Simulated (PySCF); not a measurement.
# F₂GeH₄O₃SSi, an adsorbate on a surface model (Si site with back bonds O[GeH3], F, [H]): NMR shifts, part 2 of 2

PySCF 2.14.0. Atoms count from 0, parts from 1. The steps go on from the part before.

### 5 Nuclear shieldings: 1050 fs

What the job is given:

```
{"job": {"kind": "nmr", "xc": "PBE0", "basis": "pcSseg-1", "pop": false}, "charge": 0, "multiplicity": 1, "parts": [{"atoms": "0-8", "charge": 0, "multiplicity": 1}, {"atoms": "9-11", "charge": 0, "multiplicity": 1}]}
Si     0.864303     0.861246    -1.482465
O     -0.313727    -0.127743    -1.083133
Ge    -1.770242    -0.467559     0.209828
F      2.146623     0.245329    -2.116141
F      1.417675     1.353920     0.133582
H      0.629975     2.032380    -2.311352
H     -2.884376    -0.199527    -0.767872
H     -1.713125    -1.862265     0.629119
H     -1.708148     0.586794     1.253169
O      0.390843    -0.314834     1.781300
S      1.099597     0.929773     2.056085
O      0.240450     2.051403     2.272937
```

With the program's defaults for keys left out, this is: GIAO PBE0/pcSseg-1 NMR shielding, non-relativistic, gas phase.

Log:

```text
coarse grid: 56176 points
cycle   1  E = -3190.9210726493  dE =  7.299e-01  |g| = 1.649e+00  |ddm| = 3.644e+00
cycle   2  E = -3190.0663598057  dE =  8.547e-01  |g| = 2.678e+00  |ddm| = 2.581e+00
cycle   3  E = -3191.2841074845  dE = -1.218e+00  |g| = 4.025e-01  |ddm| = 1.896e+00
cycle   4  E = -3191.3088006444  dE = -2.469e-02  |g| = 1.248e-01  |ddm| = 2.952e-01
cycle   5  E = -3191.3107408763  dE = -1.940e-03  |g| = 3.537e-02  |ddm| = 7.421e-02
cycle   6  E = -3191.3108986020  dE = -1.577e-04  |g| = 8.440e-03  |ddm| = 2.276e-02
cycle   7  E = -3191.3109053475  dE = -6.746e-06  |g| = 4.320e-03  |ddm| = 6.512e-03
cycle   8  E = -3191.3109082211  dE = -2.874e-06  |g| = 1.701e-03  |ddm| = 3.591e-03
final grid: 115032 points
cycle   9  E = -3191.3109004353  dE =  2.681e-06  |g| = 4.201e-03  |ddm| = 3.975e-03
cycle  10  E = -3191.3108822517  dE =  1.818e-05  |g| = 1.067e-02  |ddm| = 9.428e-03
cycle  11  E = -3191.3109037634  dE = -2.151e-05  |g| = 2.228e-04  |ddm| = 6.769e-03
cycle  12  E = -3191.3109037703  dE = -6.966e-09  |g| = 5.089e-05  |ddm| = 1.404e-04
cycle  13  E = -3191.3109037708  dE = -4.648e-10  |g| = 1.031e-05  |ddm| = 4.005e-05
converged SCF energy = -3191.3109037708

GIAO shielding tensors (ppm)
atom      isotropic    diamagn.    paramagn.     s11        s22        s33       span
  0 Si     408.386     879.647    -471.261    355.708    382.529    486.920    131.213
  1 O      258.385     401.310    -142.925    204.459    262.304    308.391    103.933
  2 Ge    1337.008    2755.061   -1418.053   1185.038   1245.951   1580.035    394.997
  3 F      292.326     468.154    -175.829    221.808    275.441    379.728    157.920
  4 F      195.724     484.088    -288.364    104.169    121.505    361.497    257.327
  5 H       26.697      28.860      -2.163     22.704     23.857     33.529     10.826
  6 H       26.191      28.288      -2.096     19.233     22.315     37.025     17.791
  7 H       26.593      29.209      -2.615     20.075     21.922     37.782     17.707
  8 H       24.073      30.391      -6.318     16.039     22.462     33.717     17.678
  9 O     -173.015     404.442    -577.458   -536.348   -107.176    124.478    660.826
 10 S     -258.952    1054.576   -1313.528   -652.688   -156.595     32.427    685.115
 11 O     -193.577     400.473    -594.050   -576.146   -164.367    159.782    735.928
```

It took 47 s on 1 thread of Arm Neoverse N1, shared host; peak memory 0.99 GiB.

In short: σ Si0 408.4, O11 -193.6, O9 -173.0, O1 258.4, H8 24.07, H6 26.19 ppm.

### 6 Shielding tensors: 1275 fs

What the job is given:

```
{"job": {"kind": "nmr", "xc": "PBE0", "basis": "pcSseg-1", "pop": false}, "charge": 0, "multiplicity": 1, "parts": [{"atoms": "0-8", "charge": 0, "multiplicity": 1}, {"atoms": "9-11", "charge": 0, "multiplicity": 1}]}
Si     0.813581     0.856698    -1.364179
O     -0.702050     0.524598    -1.066861
Ge    -1.987345    -0.066600     0.133794
F      1.533637    -0.061862    -2.555748
F      1.563853     0.726260     0.035512
H      1.116987     2.195360    -1.890612
H     -3.210062     0.511888    -0.469475
H     -1.899782    -1.557049     0.250265
H     -1.658183     0.510780     1.481893
O      1.424312    -0.732903     2.281235
S      1.642273     0.667449     2.060925
O      0.447341     1.456117     2.347962
```

Method: GIAO PBE0/pcSseg-1 NMR shielding, non-relativistic, gas phase.

Log:

```text
coarse grid: 56176 points
cycle   1  E = -3190.9291571502  dE =  7.555e-01  |g| = 1.647e+00  |ddm| = 3.672e+00
cycle   2  E = -3190.0918096753  dE =  8.373e-01  |g| = 2.673e+00  |ddm| = 2.515e+00
cycle   3  E = -3191.2976140471  dE = -1.206e+00  |g| = 3.766e-01  |ddm| = 1.820e+00
cycle   4  E = -3191.3179849627  dE = -2.037e-02  |g| = 1.384e-01  |ddm| = 2.887e-01
cycle   5  E = -3191.3198206554  dE = -1.836e-03  |g| = 7.443e-02  |ddm| = 1.077e-01
cycle   6  E = -3191.3207528103  dE = -9.322e-04  |g| = 2.033e-02  |ddm| = 5.513e-02
cycle   7  E = -3191.3208249741  dE = -7.216e-05  |g| = 5.077e-03  |ddm| = 1.422e-02
cycle   8  E = -3191.3208284168  dE = -3.443e-06  |g| = 1.042e-03  |ddm| = 3.283e-03
final grid: 115032 points
cycle   9  E = -3191.3208199213  dE =  2.302e-07  |g| = 1.676e-03  |ddm| = 1.859e-03
cycle  10  E = -3191.3208187887  dE =  1.133e-06  |g| = 3.027e-03  |ddm| = 2.689e-03
cycle  11  E = -3191.3208203766  dE = -1.588e-06  |g| = 4.196e-04  |ddm| = 1.823e-03
cycle  12  E = -3191.3208204082  dE = -3.159e-08  |g| = 8.527e-05  |ddm| = 2.987e-04
cycle  13  E = -3191.3208204095  dE = -1.321e-09  |g| = 1.507e-05  |ddm| = 6.332e-05
cycle  14  E = -3191.3208204095  dE = -4.002e-11  |g| = 4.829e-06  |ddm| = 1.128e-05
converged SCF energy = -3191.3208204095

GIAO shielding tensors (ppm)
atom      isotropic    diamagn.    paramagn.     s11        s22        s33       span
  0 Si     420.113     879.906    -459.793    379.353    401.953    479.035     99.682
  1 O      298.640     402.545    -103.904    265.178    292.438    338.305     73.127
  2 Ge    1368.749    2757.261   -1388.512   1228.211   1264.942   1613.095    384.884
  3 F      283.981     471.052    -187.071    206.844    244.132    400.968    194.124
  4 F      229.018     481.902    -252.885    143.771    169.374    373.907    230.136
  5 H       26.819      28.730      -1.912     23.032     24.154     33.270     10.238
  6 H       26.513      28.580      -2.067     19.328     22.306     37.905     18.577
  7 H       26.182      29.820      -3.638     19.840     21.957     36.750     16.911
  8 H       25.211      30.173      -4.962     17.846     22.538     35.249     17.403
  9 O     -225.419     401.705    -627.125   -614.275   -198.653    136.671    750.946
 10 S     -279.560    1053.813   -1333.373   -679.389   -187.402     28.110    707.499
 11 O     -234.170     402.181    -636.351   -634.011   -173.945    105.446    739.458
```

It took 49 s on 1 thread of Arm Neoverse N1, shared host; peak memory 0.99 GiB.

In short: σ Si0 420.1, O11 -234.2, O9 -225.4, O1 298.6, H8 25.21, H7 26.18 ppm.

### 7 NMR shieldings: 1500 fs

What the job is given:

```
{"job": {"kind": "nmr", "xc": "PBE0", "basis": "pcSseg-1", "pop": false}, "charge": 0, "multiplicity": 1, "parts": [{"atoms": "0-8", "charge": 0, "multiplicity": 1}, {"atoms": "9-11", "charge": 0, "multiplicity": 1}]}
Si     1.111708     0.186194    -1.404716
O     -0.476601     0.116150    -0.939043
Ge    -2.048131     0.356542     0.049183
F      1.623303    -0.842288    -2.424123
F      2.039500    -0.191044    -0.078488
H      1.469648     1.452007    -1.763586
H     -3.249532    -0.202643    -0.710624
H     -1.884967    -0.515994     1.233713
H     -2.220287     1.808838     0.377337
O      1.898078    -1.336294     2.506618
S      1.700870    -0.006983     1.987890
O      0.382404     0.577272     1.857315
```

Level: GIAO PBE0/pcSseg-1 NMR shielding, non-relativistic, gas phase.

Log:

```text
coarse grid: 56176 points
cycle   1  E = -3190.9525227133  dE =  7.183e-01  |g| = 1.614e+00  |ddm| = 3.709e+00
cycle   2  E = -3190.2049030759  dE =  7.476e-01  |g| = 2.559e+00  |ddm| = 2.417e+00
cycle   3  E = -3191.2966404148  dE = -1.092e+00  |g| = 3.727e-01  |ddm| = 1.755e+00
cycle   4  E = -3191.3176330496  dE = -2.099e-02  |g| = 1.171e-01  |ddm| = 2.759e-01
cycle   5  E = -3191.3190563828  dE = -1.423e-03  |g| = 5.358e-02  |ddm| = 8.262e-02
cycle   6  E = -3191.3194778044  dE = -4.214e-04  |g| = 2.085e-02  |ddm| = 4.272e-02
cycle   7  E = -3191.3195564247  dE = -7.862e-05  |g| = 4.834e-03  |ddm| = 1.461e-02
cycle   8  E = -3191.3195595112  dE = -3.087e-06  |g| = 7.783e-04  |ddm| = 2.871e-03
final grid: 115032 points
cycle   9  E = -3191.3198079606  dE =  2.277e-08  |g| = 1.087e-03  |ddm| = 1.468e-03
cycle  10  E = -3191.3198073508  dE =  6.098e-07  |g| = 2.130e-03  |ddm| = 1.827e-03
cycle  11  E = -3191.3198081186  dE = -7.678e-07  |g| = 4.369e-04  |ddm| = 1.408e-03
cycle  12  E = -3191.3198081524  dE = -3.381e-08  |g| = 6.204e-05  |ddm| = 2.835e-04
cycle  13  E = -3191.3198081531  dE = -6.785e-10  |g| = 1.354e-05  |ddm| = 5.194e-05
converged SCF energy = -3191.3198081531

GIAO shielding tensors (ppm)
atom      isotropic    diamagn.    paramagn.     s11        s22        s33       span
  0 Si     417.446     879.647    -462.201    375.458    420.712    456.168     80.710
  1 O      287.660     405.354    -117.694    253.264    287.570    322.146     68.883
  2 Ge    1364.972    2754.878   -1389.906   1226.724   1245.858   1622.334    395.611
  3 F      310.232     466.947    -156.715    251.965    288.595    390.137    138.172
  4 F      235.744     479.806    -244.062    156.503    197.811    352.918    196.415
  5 H       28.212      31.155      -2.943     24.251     25.174     35.211     10.961
  6 H       25.963      27.363      -1.399     19.612     21.517     36.761     17.148
  7 H       25.907      29.901      -3.994     18.463     23.447     35.811     17.347
  8 H       26.112      28.214      -2.102     19.666     22.100     36.570     16.904
  9 O     -248.665     400.548    -649.213   -713.530   -143.801    111.335    824.865
 10 S     -280.715    1053.060   -1333.775   -647.244   -214.170     19.269    666.513
 11 O     -201.582     404.611    -606.192   -611.859    -98.841    105.955    717.814
```

It took 47 s on 1 thread of Arm Neoverse N1, shared host; peak memory 0.99 GiB.

In short: σ Si0 417.4, O9 -248.7, O11 -201.6, O1 287.7, H7 25.91, H6 25.96 ppm.

### 8 Run by run: NMR shifts

Isotropic shieldings (ppm) of some atoms, chosen among heavy atoms and hydrogens apart, with basis size and wall time:

```csv
frame,H8,H5,O9,O11,Ge2,F4,S10,functions,time
375 fs,24.29,28.22,-253.4,-196.3,1374,243.4,-269,194,68 s
600 fs,26.53,27.35,-249.0,-257.7,1383,227.2,-313,194,49 s
825 fs,23.98,27.74,-243.0,-221.0,1395,191.7,-289,194,47 s
1050 fs,24.07,26.70,-173.0,-193.6,1337,195.7,-259,194,47 s
1275 fs,25.21,26.82,-225.4,-234.2,1369,229.0,-280,194,49 s
1500 fs,26.11,28.21,-248.7,-201.6,1365,235.7,-281,194,47 s
```

### 9 Summary of results

The summary covers parts 1 to 2.

| quantity | value |
| --- | --- |
| shieldings of H, Si, O (PBE0/pcSseg-1, 375 fs) | H8 24.3, H7 25.6, H6 26.0, H5 28.2, Si0 419.5, O9 -253.4, O11 -196.3, O1 303.1 ppm and more |
| range of the shielding of O9 | -253.4 to -173.0 ppm |

What this shows: Shifts at one fixed geometry are not the observed spectrum, which averages over the motion. In the first frame run (375 fs): The widest tensor belongs to O9: span 846 ppm, with a paramagnetic part of -656 ppm. Across the 6 runs the shielding of O9 moves most, between -253.4 (375 fs) and -173.0 ppm (1050 fs). Spin-orbit coupling is left out, which matters for shieldings and couplings at and beside the heavy atoms. A capped cluster stands for the solid here, so long-range fields and strain are missing, and bands or shifts of the capping hydrogens have no counterpart in it.
